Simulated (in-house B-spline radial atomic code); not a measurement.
# Rg³⁺: ionisation energy by several methods

An exercise on one series of results from a longer session: the logs are not shown, and one member is left open.

The numbers are computed with in-house B-spline radial atomic code version 1 (scalar-relativistic (X2C), several functionals, spin-polarised, exact exchange averaged over the configuration; spherical all-electron atom at the radial basis limit), except any that are marked as measured or tabulated.

## Starting point

```
element       : roentgenium (Z = 111)
charge        : +3
electrons     : 108
configuration : [Rn] 5f14 6d6 7s2
nucleus       : Fermi, rms radius 6.052 fm
```

Outer shells as boxes (Hund's rule):

[Rn] 5f14 6d6 7s2
```
[Rn] core
5f [↑↓][↑↓][↑↓][↑↓][↑↓][↑↓][↑↓]
6d [↑↓][↑ ][↑ ][↑ ][↑ ]
7s [↑↓]
```

Where spins are not typed, each open shell is filled with up spins first.

The configuration is taken from the isoelectronic series, and need not be the lowest at this charge.

The first run:

Input settings:

```ini
Z = 111
electrons = 108.0
configuration = [Rn] 5f14 6d6 7s2
hamiltonian = x2c
method = lc_wpbe
spin_polarised = True
nucleus = fermi
rms_radius = 6.0522139476378785
mass_number = 282
atomic_mass = 282.169343
speed_of_light = 137.035999084
exact_exchange = averaged over the configuration
```

Run with:

```bash
python run_scf.py task.json out
```

The settings of every run stand in task.json; they run in order.

Steps of the session up to this table: LC-ωPBE; B3LYP; HSE06; PBE0; CAM-B3LYP; TPSSh.

One of the session's tables, all rows but one given; the rest of the session is left out.

```
   method  ΔSCF (eV)
    B3LYP     45.289
     PBE0          ?
    TPSSh     45.007
  LC-ωPBE     44.930
    HSE06     45.062
CAM-B3LYP     45.222
```

Estimate the missing values for PBE0.

The run gave: ΔSCF (eV): 45.048. In the column «ΔSCF (eV)» it lies between TPSSh (45.007) and HSE06 (45.062).

Timing: 6 timed runs behind this took 0.57 to 4.2 s of wall time each (median 1.6 s), on one thread (processor not recorded).
